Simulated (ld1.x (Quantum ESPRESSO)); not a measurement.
**An ultrasoft potential for Yb, from input to tests**

Do these settings give a usable potential? It is generated, then checked for transferability, scattering, ghosts and hardness.

The numbers are computed with ld1.x (Quantum ESPRESSO) 7.5 (PBE, scalar-relativistic, spin-unpolarised reference atom).

### Step 1. The design

The settings as typed:

```json
{"element": "ytterbium (Yb, Z = 70)", "type": "ultrasoft", "frozen core": "[Kr] 4d10", "valence charge": "24", "reference configuration": "4f14 5s2 5p6 5d0 6s1 6p1", "partial waves": "5s (bound): rcut 1.65, rcutus 2.20 bohr; 6s (bound): rcut 1.65, rcutus 2.20 bohr; 5p (bound): rcut 1.90, rcutus 2.25 bohr; 6p (bound): rcut 1.90, rcutus 2.25 bohr; 5d (bound, empty): rcut 2.50, rcutus 2.95 bohr; 5d channel at 0.55 Ry: rcut 2.50, rcutus 2.95 bohr; 4f (bound): rcut 0.85, rcutus 1.15 bohr; 4f channel at 0.1 Ry: rcut 0.85, rcutus 1.15 bohr", "local potential": "all-electron potential smoothed inside 2.15 bohr (lloc = -2)", "core correction": "Bessel-smoothed model core inside 0.70 bohr", "augmentation charge": "PSQ, inside the norm-conserving radii"}
```

The outer shells as boxes (Hund's rule for the drawing; the calculation is spin-unpolarised):

```
[Kr] core
4d [↑↓][↑↓][↑↓][↑↓][↑↓]
4f [↑↓][↑↓][↑↓][↑↓][↑↓][↑↓][↑↓]
5s [↑↓]
5p [↑↓][↑↓][↑↓]
5d [  ][  ][  ][  ][  ]
6s [↑ ]
6p [↑ ][  ][  ]
```

The nodes and maxima of the atom's own shells, from an earlier all-electron run, set the scale for the radii.

All-electron outer shells of the reference configuration (PBE, scalar-relativistic, ld1.x):

| shell | level (eV) | outermost node (bohr) | outermost maximum (bohr) |
| --- | --- | --- | --- |
| 4p | -339.82 | 0.26 | 0.48 |
| 4d | -179.50 | 0.24 | 0.49 |
| 5s | -56.56 | 0.58 | 1.07 |
| 5p | -29.05 | 0.62 | 1.24 |
| 6s | -4.82 | 1.46 | 3.20 |
| 4f | -4.59 | – | 0.49 |
| 6p | -1.79 | 1.80 | 4.54 |
| 5d | -1.74 | 0.70 | 2.02 |

### Step 2. Generating the potential

File Yb.in:

```
 &input
   title='Yb', zed=70., rel=1, dft='PBE', iswitch=3,
   config='[Xe] 4f14 5d0 6s1 6p1',
   nld=4, rlderiv=3.20, eminld=-6.0, emaxld=5.0, deld=0.02
 /
 &inputp
   pseudotype=3, tm=.true., lloc=-2, rcloc=2.15,
   nlcc=.true., new_core_ps=.true., rcore=0.70,
   which_augfun='PSQ', rmatch_augfun_nc=.true.,
   file_pseudopw='Yb.UPF', file_wfcaegen='ae.wfc', file_wfcncgen='nc.wfc', file_beta='beta', file_chi='chi', file_wfcusgen='us.wfc'
 /
8
5S  1  0   2.00   0.00  1.65  2.20  0.0
6S  2  0   1.00   0.00  1.65  2.20  0.0
5P  2  1   6.00   0.00  1.90  2.25  0.0
6P  3  1   1.00   0.00  1.90  2.25  0.0
5D  3  2   0.00   0.00  2.50  2.95  0.0
5D  3  2   0.00   0.55  2.50  2.95  0.0
4F  4  3  14.00   0.00  0.85  1.15  0.0
4F  4  3   0.00   0.10  0.85  1.15  0.0
 &test
   configts(1)='4f14 5s2 5p6 5d0 6s1 6p1'
 /
```

The run is started by

```bash
ld1.x < Yb.in > Yb.out
```

The output, Yb.out (without the banner and most projector matrices):

```text
     Program LD1 v.7.5
     --------------------------- All-electron run ----------------------------

     Yb
     scalar relativistic calculation

     atomic number is 70.00
     dft =PBE   lsd =0 sic =0 latt =0  beta=0.20 tr2=1.0E-14
     Exchange-correlation= PBE
                           (   1   4   3   4   0   0   0)
     mesh =1269 r(mesh) =  99.63413 a.u. xmin = -7.00 dx = 0.01250
     1 Ry =  13.60569312 eV, c = 137.03599908

     n l     nl                  e(Ry)          e(Ha)          e(eV)
     1 0     1S 1( 2.00)     -4501.6013     -2250.8007    -61247.4063
     2 0     2S 1( 2.00)      -762.7711      -381.3856    -10378.0302
     2 1     2P 1( 6.00)      -672.2046      -336.1023     -9145.8096
     3 0     3S 1( 2.00)      -172.0154       -86.0077     -2340.3881
     3 1     3P 1( 6.00)      -144.7197       -72.3598     -1969.0117
     4 0     4S 1( 2.00)       -33.9330       -16.9665      -461.6815
     4 1     4P 1( 6.00)       -24.9760       -12.4880      -339.8158
     3 2     3D 1(10.00)      -111.5134       -55.7567     -1517.2173
     5 0     5S 1( 2.00)        -4.1574        -2.0787       -56.5649
     5 1     5P 1( 6.00)        -2.1351        -1.0676       -29.0500
     4 2     4D 1(10.00)       -13.1931        -6.5966      -179.5018
     4 3     4F 1(14.00)        -0.3377        -0.1688        -4.5941
     5 2     5D 1( 0.00)        -0.1279        -0.0640        -1.7405
     6 0     6S 1( 1.00)        -0.3542        -0.1771        -4.8194
     6 1     6P 1( 1.00)        -0.1317        -0.0658        -1.7916

     final scf error:  8.8E-15 reached in  39 iterations

     Etot =  -28119.403492 Ry,  -14059.701746 Ha, -382583.974716 eV

     Ekin =   30648.005468 Ry,   15324.002734 Ha,  416987.357228 eV
     Encl =  -69216.186689 Ry,  -34608.093344 Ha, -941734.195229 eV
     Eh   =   11034.252093 Ry,    5517.126047 Ha,  150128.647821 eV
     Exc  =    -585.474365 Ry,    -292.737182 Ha,   -7965.784536 eV

     normalization and overlap integrals

     s(1S/1S) =  1.000000  <r> =   0.0197  <r2> =    0.0005  r(max) =   0.0123
     s(2S/2S) =  1.000000  <r> =   0.0833  <r2> =    0.0082  r(max) =   0.0708
     s(2P/2P) =  1.000000  <r> =   0.0741  <r2> =    0.0067  r(max) =   0.0572
     s(3S/3S) =  1.000000  <r> =   0.2167  <r2> =    0.0537  r(max) =   0.1997
     s(3P/3P) =  1.000000  <r> =   0.2162  <r2> =    0.0542  r(max) =   0.1972
     s(4S/4S) =  1.000000  <r> =   0.4879  <r2> =    0.2688  r(max) =   0.4557
     s(4P/4P) =  1.000000  <r> =   0.5183  <r2> =    0.3057  r(max) =   0.4790
     s(3D/3D) =  1.000000  <r> =   0.1961  <r2> =    0.0451  r(max) =   0.1595
     s(5S/5S) =  1.000000  <r> =   1.2081  <r2> =    1.6459  r(max) =   1.0661
     s(5P/5P) =  1.000000  <r> =   1.4478  <r2> =    2.3947  r(max) =   1.2386
     s(4D/4D) =  1.000000  <r> =   0.5601  <r2> =    0.3644  r(max) =   0.4912
     s(4F/4F) =  1.000000  <r> =   0.7881  <r2> =    0.8711  r(max) =   0.4851
     s(5D/5D) =  1.000000  <r> =   3.3440  <r2> =   14.4937  r(max) =   2.0168
     s(6S/6S) =  1.000000  <r> =   3.8225  <r2> =   16.6745  r(max) =   3.2027
     s(6P/6P) =  1.000000  <r> =   5.4983  <r2> =   34.8038  r(max) =   4.5449

     ------------------------ End of All-electron run ------------------------

     --------------------- Generating US pseudopotential ---------------------

      Generating local potential from pseudized AE potential:
      Matching radius rcloc =   2.1500
      Enforcing V''(0)=0 (lloc=-2)

      Local pseudo, rcloc= 2.174 Estimated cut-off energy=     6.85 Ry

      Computing core charge for nlcc:

       r > 0.71 : true rho core
      Core charge pseudized with two Bessel functions
      Integrated core pseudo-charge :  26.84
      Wfc-us  5S rcutus= 2.174  Estimated cut-off energy=    11.96 Ry
      Wfc-us  6S rcutus= 2.174  Estimated cut-off energy=    24.38 Ry
      Wfc-us  5P rcutus= 2.229  Estimated cut-off energy=    17.03 Ry
      Wfc-us  6P rcutus= 2.229  Estimated cut-off energy=    31.20 Ry
      Wfc-us  5D rcutus= 2.934  Estimated cut-off energy=    13.13 Ry
      Wfc-us  5D rcutus= 2.934  Estimated cut-off energy=    18.55 Ry
      Wfc-us  4F rcutus= 1.164  Estimated cut-off energy=   117.12 Ry
      Wfc-us  4F rcutus= 1.164  Estimated cut-off energy=   122.24 Ry

     Q pseudized with Bessel functions
     Expected ecutrho=     853.1839 due to l1=  2   l2=  3

     ------------------- End of pseudopotential generation -------------------

     [... the all-electron block is printed once more ...]


     Computing logarithmic derivative in   3.18284
     Computing logarithmic derivative in   3.18284
     Computing the partial wave expansion
     R is outside the sphere for l=    0 j= 0.00
     R is outside the sphere for l=    0 j= 0.00
     R is outside the sphere for l=    1 j= 0.00
     R is outside the sphere for l=    1 j= 0.00
     R is outside the sphere for l=    2 j= 0.00
     R is outside the sphere for l=    2 j= 0.00
     R is outside the sphere for l=    3 j= 0.00
     R is outside the sphere for l=    3 j= 0.00

     ---------------------- Testing the pseudopotential ----------------------

     Yb
     scalar relativistic calculation

     atomic number is 70.00   valence charge is 24.00
     dft =PBE   lsd =0 sic =0 latt =0  beta=0.20 tr2=1.0E-14
     mesh =1269 r(mesh) =  99.63413 xmin = -7.00 dx = 0.01250

     n l     nl             e AE (Ry)        e PS (Ry)    De AE-PS (Ry)
     4 3     4F   1(14.00)       -0.33766       -0.33763       -0.00003
     1 0     5S   1( 2.00)       -4.15744       -4.15741       -0.00003
     2 1     5P   1( 6.00)       -2.13514       -2.13511       -0.00003
     3 2     5D   1( 0.00)       -0.12793       -0.12792       -0.00001
     2 0     6S   1( 1.00)       -0.35422       -0.35421       -0.00001
     3 1     6P   1( 1.00)       -0.13168       -0.13168       -0.00000

     eps = 7.5E-15  iter = 11

     Etot =  -28119.403492 Ry,  -14059.701746 Ha, -382583.974716 eV
     Etotps =  -617.760302 Ry,    -308.880151 Ha,   -8405.057099 eV

     Ekin =     136.996239 Ry,      68.498120 Ha,    1863.928788 eV
     Encl =    -979.909671 Ry,    -489.954835 Ha,  -13332.350266 eV
     Ehrt =     484.785563 Ry,     242.392782 Ha,    6595.843606 eV
     Ecxc =    -184.013267 Ry,     -92.006633 Ha,   -2503.628038 eV
     (Ecc =    -113.702063 Ry,     -56.851031 Ha,   -1546.995371 eV)
     Epseu=     -75.619168 Ry,     -37.809584 Ha,   -1028.851189 eV

     ---------------------- End of pseudopotential test ----------------------
```

Wall time 3.9 s (1 thread of Neoverse-V1, shared host). (Generation and the later configuration tests together.)

All-electron and pseudo partial waves u(r) = r·R(r), from the program's wave files:

```csv
r (bohr),6p AE,6p PS,4f AE,4f PS
0.148,-0.0679,-0.0197,0.3021,0.0049
0.295,0.0511,-0.0732,0.9002,0.0647
0.443,0.0973,-0.1482,1.1411,0.2459
0.590,0.0162,-0.2256,1.1066,0.5115
0.738,-0.0835,-0.2883,0.9739,0.7262
0.885,-0.1515,-0.3221,0.8279,0.7778
1.033,-0.1808,-0.3214,0.6949,0.6938
1.180,-0.1779,-0.2882,0.5829,0.5829
1.328,-0.1520,-0.2305,0.4894,0.4894
1.475,-0.1119,-0.1603,0.4129,0.4129
1.623,-0.0634,-0.0876,0.3497,0.3497
1.770,-0.0116,-0.0205,0.2979,0.2979
1.918,0.0412,0.0394,0.2547,0.2547
2.065,0.0923,0.0922,0.2192,0.2192
2.213,0.1411,0.1411,0.1893,0.1893
2.360,0.1862,0.1862,0.1644,0.1644
2.508,0.2280,0.2280,0.1432,0.1432
2.655,0.2657,0.2657,0.1253,0.1253
2.802,0.2996,0.2996,0.1101,0.1101
2.950,0.3301,0.3301,0.0970,0.0970
3.098,0.3571,0.3571,0.0858,0.0858
3.245,0.3807,0.3807,0.0762,0.0762
3.393,0.4013,0.4013,0.0678,0.0678
3.540,0.4188,0.4188,0.0606,0.0606
3.688,0.4334,0.4334,0.0542,0.0542
3.835,0.4453,0.4453,0.0486,0.0486
```

(Continued in part 2 of 2.)
